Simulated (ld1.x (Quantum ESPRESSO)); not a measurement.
# Pm: generating and testing an ultrasoft potential

Aim: build the potential from the settings below, then test how well it stands in for the atom: other configurations, scattering, ghost states and the plane-wave cutoff that it needs.

The numbers are computed with ld1.x (Quantum ESPRESSO) 7.5 (PBE, scalar-relativistic, spin-unpolarised reference atom).

## 1. The atom and the settings

Typed settings, in words:

```
element                 : promethium (Pm, Z = 61)
type                    : ultrasoft
frozen core             : [Kr] 4d10
valence charge          : 15
reference configuration : 4f5 5s2 5p6 5d0 6s2 6p0
partial waves           : 5s (bound): rcut 2.50, rcutus 2.70 bohr; 6s (bound): rcut 2.50, rcutus 2.70 bohr; 5p (bound): rcut 3.10, rcutus 3.25 bohr; 6p (bound, empty): rcut 3.10, rcutus 3.25 bohr; 5d (bound, empty): rcut 1.90, rcutus 2.60 bohr; 5d channel at 4.45 Ry: rcut 1.90, rcutus 2.60 bohr; 4f (bound): rcut 0.65, rcutus 0.80 bohr; 4f channel at 3.05 Ry: rcut 0.65, rcutus 0.80 bohr
local potential         : all-electron potential smoothed inside 3.05 bohr (lloc = -1)
core correction         : a·sin(br)/r model core inside 0.65 bohr
augmentation charge     : PSQ, radius 0.70 bohr
```

The outer shells as boxes (Hund's rule for the drawing; the calculation is spin-unpolarised):

```
[Kr] core
4d [↑↓][↑↓][↑↓][↑↓][↑↓]
4f [↑ ][↑ ][↑ ][↑ ][↑ ][  ][  ]
5s [↑↓]
5p [↑↓][↑↓][↑↓]
5d [  ][  ][  ][  ][  ]
6s [↑↓]
6p [  ][  ][  ]
```

An earlier all-electron run gives the scale for the radii.

All-electron outer shells of the reference configuration (PBE, scalar-relativistic, ld1.x):

```tsv
shell	level (eV)	outermost node (bohr)	outermost maximum (bohr)
4p	-236.70	0.31	0.58
4d	-122.76	0.29	0.60
5s	-41.87	0.70	1.29
5p	-22.67	0.75	1.46
6s	-3.54	1.74	3.72
4f	-2.15	–	0.64
5d	-1.80	0.86	2.20
6p	-1.22	2.10	5.02
```

## 2. Generation

The input, Pm.in:

```
 &input
   title='Pm', zed=61., rel=1, dft='PBE', iswitch=3,
   config='[Xe] 4f5 5d0 6s2 6p0',
   nld=4, rlderiv=3.55, eminld=-5.0, emaxld=5.0, deld=0.02
 /
 &inputp
   pseudotype=3, tm=.true., lloc=-1, rcloc=3.05,
   nlcc=.true., rcore=0.65,
   which_augfun='PSQ', rmatch_augfun=0.70,
   file_pseudopw='Pm.UPF', file_wfcaegen='ae.wfc', file_wfcncgen='nc.wfc', file_beta='beta', file_chi='chi', file_wfcusgen='us.wfc'
 /
8
5S  1  0   2.00   0.00  2.50  2.70  0.0
6S  2  0   2.00   0.00  2.50  2.70  0.0
5P  2  1   6.00   0.00  3.10  3.25  0.0
6P  3  1   0.00   0.00  3.10  3.25  0.0
5D  3  2   0.00   0.00  1.90  2.60  0.0
5D  3  2   0.00   4.45  1.90  2.60  0.0
4F  4  3   5.00   0.00  0.65  0.80  0.0
4F  4  3   0.00   3.05  0.65  0.80  0.0
 &test
   configts(1)='4f5 5s2 5p6 5d0 6s2 6p0'
 /
```

Command:

```sh
$ ld1.x < Pm.in > Pm.out
```

Output in Pm.out (without the banner and most projector matrices):

```text
     Program LD1 v.7.5
     --------------------------- All-electron run ----------------------------

     Pm
     scalar relativistic calculation

     atomic number is 61.00
     dft =PBE   lsd =0 sic =0 latt =0  beta=0.20 tr2=1.0E-14
     Exchange-correlation= PBE
                           (   1   4   3   4   0   0   0)
     mesh =1259 r(mesh) = 100.89962 a.u. xmin = -7.00 dx = 0.01250
     1 Ry =  13.60569312 eV, c = 137.03599908

     n l     nl                  e(Ry)          e(Ha)          e(eV)
     1 0     1S 1( 2.00)     -3309.2406     -1654.6203    -45024.5119
     2 0     2S 1( 2.00)      -538.0379      -269.0189     -7320.3782
     2 1     2P 1( 6.00)      -480.4554      -240.2277     -6536.9290
     3 0     3S 1( 2.00)      -117.3281       -58.6640     -1596.3299
     3 1     3P 1( 6.00)       -99.2502       -49.6251     -1350.3677
     4 0     4S 1( 2.00)       -23.3280       -11.6640      -317.3940
     4 1     4P 1( 6.00)       -17.3969        -8.6985      -236.6970
     3 2     3D 1(10.00)       -74.4846       -37.2423     -1013.4152
     5 0     5S 1( 2.00)        -3.0775        -1.5388       -41.8717
     5 1     5P 1( 6.00)        -1.6663        -0.8331       -22.6710
     4 2     4D 1(10.00)        -9.0225        -4.5113      -122.7576
     4 3     4F 1( 5.00)        -0.1582        -0.0791        -2.1523
     5 2     5D 1( 0.00)        -0.1325        -0.0662        -1.8027
     6 0     6S 1( 2.00)        -0.2603        -0.1302        -3.5419
     6 1     6P 1( 0.00)        -0.0897        -0.0448        -1.2198

     final scf error:  5.3E-15 reached in  32 iterations

     Etot =  -20041.139296 Ry,  -10020.569648 Ha, -272673.591103 eV

     Ekin =   21377.325812 Ry,   10688.662906 Ha,  290853.334783 eV
     Encl =  -48731.525912 Ry,  -24365.762956 Ha, -663026.186974 eV
     Eh   =    7770.315099 Ry,    3885.157549 Ha,  105720.522701 eV
     Exc  =    -457.254295 Ry,    -228.627147 Ha,   -6221.261614 eV

     normalization and overlap integrals

     s(1S/1S) =  1.000000  <r> =   0.0232  <r2> =    0.0007  r(max) =   0.0148
     s(2S/2S) =  1.000000  <r> =   0.0990  <r2> =    0.0116  r(max) =   0.0843
     s(2P/2P) =  1.000000  <r> =   0.0871  <r2> =    0.0093  r(max) =   0.0673
     s(3S/3S) =  1.000000  <r> =   0.2605  <r2> =    0.0775  r(max) =   0.2379
     s(3P/3P) =  1.000000  <r> =   0.2588  <r2> =    0.0776  r(max) =   0.2350
     s(4S/4S) =  1.000000  <r> =   0.5929  <r2> =    0.3966  r(max) =   0.5497
     s(4P/4P) =  1.000000  <r> =   0.6278  <r2> =    0.4481  r(max) =   0.5779
     s(3D/3D) =  1.000000  <r> =   0.2362  <r2> =    0.0657  r(max) =   0.1924
     s(5S/5S) =  1.000000  <r> =   1.4405  <r2> =    2.3351  r(max) =   1.2861
     s(5P/5P) =  1.000000  <r> =   1.6938  <r2> =    3.2647  r(max) =   1.4574
     s(4D/4D) =  1.000000  <r> =   0.6882  <r2> =    0.5498  r(max) =   0.6000
     s(4F/4F) =  1.000000  <r> =   1.0687  <r2> =    1.6306  r(max) =   0.6387
     s(5D/5D) =  1.000000  <r> =   3.3295  <r2> =   13.9176  r(max) =   2.2015
     s(6S/6S) =  1.000000  <r> =   4.3769  <r2> =   21.7639  r(max) =   3.7215
     s(6P/6P) =  1.000000  <r> =   6.1009  <r2> =   42.8032  r(max) =   5.0235

     ------------------------ End of All-electron run ------------------------

     --------------------- Generating US pseudopotential ---------------------

      Generating local potential from pseudized AE potential:
      Matching radius rcloc =   3.0500

      Local pseudo, rcloc= 3.047 Estimated cut-off energy=     2.66 Ry

      Computing core charge for nlcc:

       r > 0.65 : true rho core
       r < 0.65 : rho core = a sin(br)/r    a=  71.83  b=   3.59

      Integrated core pseudo-charge :  21.65
      Wfc-us  5S rcutus= 2.689  Estimated cut-off energy=     7.92 Ry
      Wfc-us  6S rcutus= 2.689  Estimated cut-off energy=    16.13 Ry
      Wfc-us  5P rcutus= 3.284  Estimated cut-off energy=     8.18 Ry
      Wfc-us  6P rcutus= 3.284  Estimated cut-off energy=    15.36 Ry
      Wfc-us  5D rcutus= 2.622  Estimated cut-off energy=    16.34 Ry
      Wfc-us  5D rcutus= 2.622  Estimated cut-off energy=    16.05 Ry
      Wfc-us  4F rcutus= 0.810  Estimated cut-off energy=   234.98 Ry
      Wfc-us  4F rcutus= 0.810  Estimated cut-off energy=   247.06 Ry

     Q pseudized with Bessel functions
     Expected ecutrho=    1328.4076 due to l1=  3   l2=  3

     ------------------- End of pseudopotential generation -------------------

     [... the all-electron block is printed once more ...]


     Computing logarithmic derivative in   3.56226
     Computing logarithmic derivative in   3.56226
     Computing the partial wave expansion
     R is outside the sphere for l=    0 j= 0.00
     R is outside the sphere for l=    0 j= 0.00
     R is outside the sphere for l=    1 j= 0.00
     R is outside the sphere for l=    1 j= 0.00
     R is outside the sphere for l=    2 j= 0.00
     R is outside the sphere for l=    2 j= 0.00
     R is outside the sphere for l=    3 j= 0.00
     R is outside the sphere for l=    3 j= 0.00

     ---------------------- Testing the pseudopotential ----------------------

     Pm
     scalar relativistic calculation

     atomic number is 61.00   valence charge is 15.00
     dft =PBE   lsd =0 sic =0 latt =0  beta=0.20 tr2=1.0E-14
     mesh =1259 r(mesh) = 100.89962 xmin = -7.00 dx = 0.01250

     n l     nl             e AE (Ry)        e PS (Ry)    De AE-PS (Ry)
     4 3     4F   1( 5.00)       -0.15819       -0.15818       -0.00001
     1 0     5S   1( 2.00)       -3.07751       -3.07750       -0.00001
     2 1     5P   1( 6.00)       -1.66629       -1.66628       -0.00001
     3 2     5D   1( 0.00)       -0.13249       -0.13249       -0.00000
     2 0     6S   1( 2.00)       -0.26032       -0.26032       -0.00000
     3 1     6P   1( 0.00)       -0.08965       -0.08965        0.00000

     eps = 8.0E-17  iter =  9

     Etot =  -20041.139296 Ry,  -10020.569648 Ha, -272673.591103 eV
     Etotps =  -204.532212 Ry,    -102.266106 Ha,   -2782.802504 eV

     Ekin =     108.523334 Ry,      54.261667 Ha,    1476.535182 eV
     Encl =    -266.851025 Ry,    -133.425513 Ha,   -3630.693158 eV
     Ehrt =     124.551846 Ry,      62.275923 Ha,    1694.614194 eV
     Ecxc =     -90.833310 Ry,     -45.416655 Ha,   -1235.850137 eV
     (Ecc =     -65.541751 Ry,     -32.770875 Ha,    -891.740947 eV)
     Epseu=     -79.923057 Ry,     -39.961528 Ha,   -1087.408586 eV

     ---------------------- End of pseudopotential test ----------------------
```

It took 1.9 s on 1 thread of Neoverse-V1, shared host. (Generation and the later configuration tests together.)

Partial waves on a coarse radial grid (AE all-electron, PS pseudo):

```csv
r (bohr),6p AE,6p PS
0.163,0.0641,0.0247
0.325,-0.0271,0.0943
0.488,-0.1039,0.1983
0.650,-0.0514,0.3188
0.813,0.0438,0.4382
0.975,0.1227,0.5365
1.138,0.1682,0.6001
1.300,0.1808,0.6191
1.463,0.1676,0.5917
1.625,0.1365,0.5228
1.788,0.0939,0.4217
1.950,0.0455,0.3028
2.113,-0.0055,0.1785
2.275,-0.0562,0.0623
2.438,-0.1053,-0.0390
2.600,-0.1515,-0.1205
2.763,-0.1946,-0.1836
2.925,-0.2338,-0.2314
3.088,-0.2697,-0.2696
3.250,-0.3018,-0.3018
3.413,-0.3306,-0.3306
3.575,-0.3558,-0.3558
3.738,-0.3777,-0.3777
3.900,-0.3964,-0.3964
4.063,-0.4120,-0.4120
4.225,-0.4245,-0.4245
```

## 3. Testing the new file in other configurations

The input, Pm.test.in:

```
 &input
   title='Pm', zed=61., rel=1, dft='PBE', iswitch=2,
   config='[Xe] 4f5 5d0 6s2 6p0'
 /
 &test
   file_pseudo='Pm.UPF', nconf=8,
   configts(1)='4f5 5s2 5p6 5d0 6s2 6p0',
   configts(2)='4f5 5s2 5p6 5d0 6s1 6p0',
   configts(3)='4f5 5s2 5p6 5d0 6s0 6p0',
   configts(4)='4f4 5s2 5p6 5d0 6s0 6p0',
   configts(5)='4f4 5s2 5p6 5d1 6s2 6p0',
   configts(6)='4f5 5s1 5p6 5d0 6s2 6p0',
   configts(7)='4f5 5s2 5p6 5d0 6s0 6p2',
   configts(8)='4f5 5s2 5p6 5d1 6s0 6p0'
 /
```

Command:

```sh
$ ld1.x < Pm.test.in > Pm.test.out
```

Pm.test.out, the pseudopotential blocks:

```text
     ---------------------- Testing the pseudopotential ----------------------

     Pm
     scalar relativistic calculation

     atomic number is 61.00   valence charge is 15.00
     dft =PBE   lsd =0 sic =0 latt =0  beta=0.20 tr2=1.0E-14
     mesh =1259 r(mesh) = 100.89962 xmin = -7.00 dx = 0.01250

     n l     nl             e AE (Ry)        e PS (Ry)    De AE-PS (Ry)
     4 3     4F   1( 5.00)       -0.15819       -0.15818       -0.00001
     1 0     5S   1( 2.00)       -3.07751       -3.07750       -0.00001
     2 1     5P   1( 6.00)       -1.66629       -1.66628       -0.00001
     3 2     5D   1( 0.00)       -0.13249       -0.13249       -0.00000
     2 0     6S   1( 2.00)       -0.26032       -0.26032       -0.00000
     3 1     6P   1( 0.00)       -0.08965       -0.08965        0.00000

     eps = 9.0E-16  iter =  9

     Etot =  -20041.139296 Ry,  -10020.569648 Ha, -272673.591103 eV
     Etotps =  -204.532212 Ry,    -102.266106 Ha,   -2782.802511 eV

     Ekin =     108.523334 Ry,      54.261667 Ha,    1476.535176 eV
     Encl =    -266.851025 Ry,    -133.425513 Ha,   -3630.693160 eV
     Ehrt =     124.551846 Ry,      62.275923 Ha,    1694.614196 eV
     Ecxc =     -90.833310 Ry,     -45.416655 Ha,   -1235.850137 eV
     (Ecc =     -65.541751 Ry,     -32.770875 Ha,    -891.740947 eV)
     Epseu=     -79.923057 Ry,     -39.961528 Ha,   -1087.408586 eV

     ---------------------- End of pseudopotential test ----------------------

     ---------------------- Testing the pseudopotential ----------------------

     Pm
     [...]
     n l     nl             e AE (Ry)        e PS (Ry)    De AE-PS (Ry)
     4 3     4F   1( 5.00)       -0.59916       -0.59671       -0.00245
     1 0     5S   1( 2.00)       -3.52342       -3.52167       -0.00176
     2 1     5P   1( 6.00)       -2.11112       -2.10981       -0.00131
     3 2     5D   1( 0.00)       -0.53395       -0.53319       -0.00077
     2 0     6S   1( 1.00)       -0.61079       -0.61054       -0.00025
     3 1     6P   1( 0.00)       -0.38764       -0.38794        0.00030

     eps = 3.9E-15  iter = 14

     Etot =  -20040.707645 Ry,  -10020.353822 Ha, -272667.718180 eV
     Etotps =  -204.100506 Ry,    -102.050253 Ha,   -2776.928849 eV
     dEtot_ae =       0.431652 Ry
     dEtot_ps =       0.431706 Ry,   Delta E=      -0.000054 Ry

     [...]
     ---------------------- End of pseudopotential test ----------------------

     ---------------------- Testing the pseudopotential ----------------------

     Pm
     [...]
     n l     nl             e AE (Ry)        e PS (Ry)    De AE-PS (Ry)
     4 3     4F   1( 5.00)       -1.11651       -1.11159       -0.00492
     1 0     5S   1( 2.00)       -4.04600       -4.04266       -0.00334
     2 1     5P   1( 6.00)       -2.62929       -2.62708       -0.00221
     3 2     5D   1( 0.00)       -0.99993       -0.99801       -0.00192
     2 0     6S   1( 0.00)       -0.99884       -0.99850       -0.00035
     3 1     6P   1( 0.00)       -0.71435       -0.72175        0.00740  !

     eps = 9.2E-15  iter = 15

     Etot =  -20039.903542 Ry,  -10019.951771 Ha, -272656.777802 eV
     Etotps =  -203.296516 Ry,    -101.648258 Ha,   -2765.990010 eV
     dEtot_ae =       1.235755 Ry
     dEtot_ps =       1.235696 Ry,   Delta E=       0.000059 Ry

     [...]
     ---------------------- End of pseudopotential test ----------------------
```

5 tests gave no usable energy difference (4f4 5s2 5p6 5d0 6s0 6p0; 4f4 5s2 5p6 5d1 6s2 6p0; 4f5 5s1 5p6 5d0 6s2 6p0; 4f5 5s2 5p6 5d0 6s0 6p2; others); the test run stopped with "negative rho".

Excitation and ionisation energies from 4f5 5s2 5p6 5d0 6s2 6p0, with the error of the potential.

| valence configuration | charge | ΔE all-electron (eV) | error AE − PS (meV) |
| --- | --- | --- | --- |
| 4f5 5s2 5p6 5d0 6s1 6p0 | +1 | 5.873 | -0.7 |
| 4f5 5s2 5p6 5d0 6s0 6p0 | +2 | 16.813 | +0.8 |

## 4. Logarithmic derivatives

Taken from the files of the generation run. The phase is arctan(r·u′/u) with u = r·R, unwrapped, with energies in Ry. A pole is an energy at which the radial function vanishes at the test radius. The pseudo phase is shifted by a multiple of π to meet the all-electron one at the reference energy. Levels narrower than the energy grid can be missing from the poles. Left out: s, p, where the overlap operator is not positive , so their phases aren't trusted. The last column is the largest difference on the grid between −1 and +1 Ry.

| channel | radius (bohr) | reference (Ry) | poles AE | poles PS | window around the reference with phases within 0.05 rad (Ry) | largest difference near zero (rad) |
| --- | --- | --- | --- | --- | --- | --- |
| d | 3.56 | -0.13 | 0.29, 3.84 | 0.30, 3.85 | below 1.6 | 0.006 |
| f | 3.56 | -0.16 | -0.14, 2.38 | -0.14, 2.38 | below 4.1 | 0.010 |

Phases (rad) along the scan:

```csv
E (Ry),f AE,f PS,d AE,d PS
-5.00,1.450,1.450,1.444,1.444
-4.48,1.444,1.444,1.437,1.437
-3.96,1.437,1.437,1.428,1.428
-3.44,1.429,1.429,1.417,1.417
-2.92,1.418,1.418,1.403,1.403
-2.40,1.405,1.405,1.384,1.384
-1.88,1.388,1.388,1.357,1.357
-1.36,1.364,1.364,1.312,1.313
-0.84,1.325,1.326,1.212,1.213
-0.32,1.222,1.222,0.602,0.603
0.20,-1.930,-1.930,-1.505,-1.504
0.72,-2.279,-2.276,-1.745,-1.742
1.24,-3.862,-3.853,-1.983,-1.972
1.76,-4.523,-4.521,-3.048,-2.971
2.28,-4.691,-4.691,-4.329,-4.314
2.80,-4.793,-4.793,-4.563,-4.560
3.32,-4.918,-4.918,-4.655,-4.654
3.84,-5.311,-5.303,-4.712,-4.712
4.36,-7.240,-7.212,-4.759,-4.759
4.88,-7.657,-7.647,-4.810,-4.810
```

## 5. Cutoff and ghost test in a Bessel basis

A separate test, outside the generator: the pseudo-atom's Hamiltonian at the reference potential is diagonalised in spherical Bessel functions j_l(qr) that vanish at 20 bohr, with q² up to the cutoff.

No cutoffs are read. The overlap operator is not positive in s, p (lowest eigenvalue -0.325), so the test is not defined there. The ghost test is not conclusive.

## 6. Summary of results

| quantity | value |
| --- | --- |
| cutoffs | not determined |
| bound ghosts | not determined |
| largest test error (AE − PS) | +0.8 meV, for 4f5 5s2 5p6 5d0 6s0 6p0 (5 tests unsolved) |
| largest phase difference near zero energy, channels read | 0.010 rad |
| lowest eigenvalue of the overlap (Bessel basis) | -0.325 (s) |
| density cutoff estimated by the generator | 1328 Ry |

In words: The overlap operator is not positive definite in s, p, so a plane-wave run would break down once the basis is large enough. By total energies transferability is very good where solved: the largest error is 0.8 meV on 16.8 eV, for 4f5 5s2 5p6 5d0 6s0 6p0. The test run broke off, so later configurations gave nothing; the verdict rests on few tests. No cutoffs are read. Ghosts could not be judged. Near zero energy the phases of the channels with partial waves that could be evaluated agree within 0.010 rad.
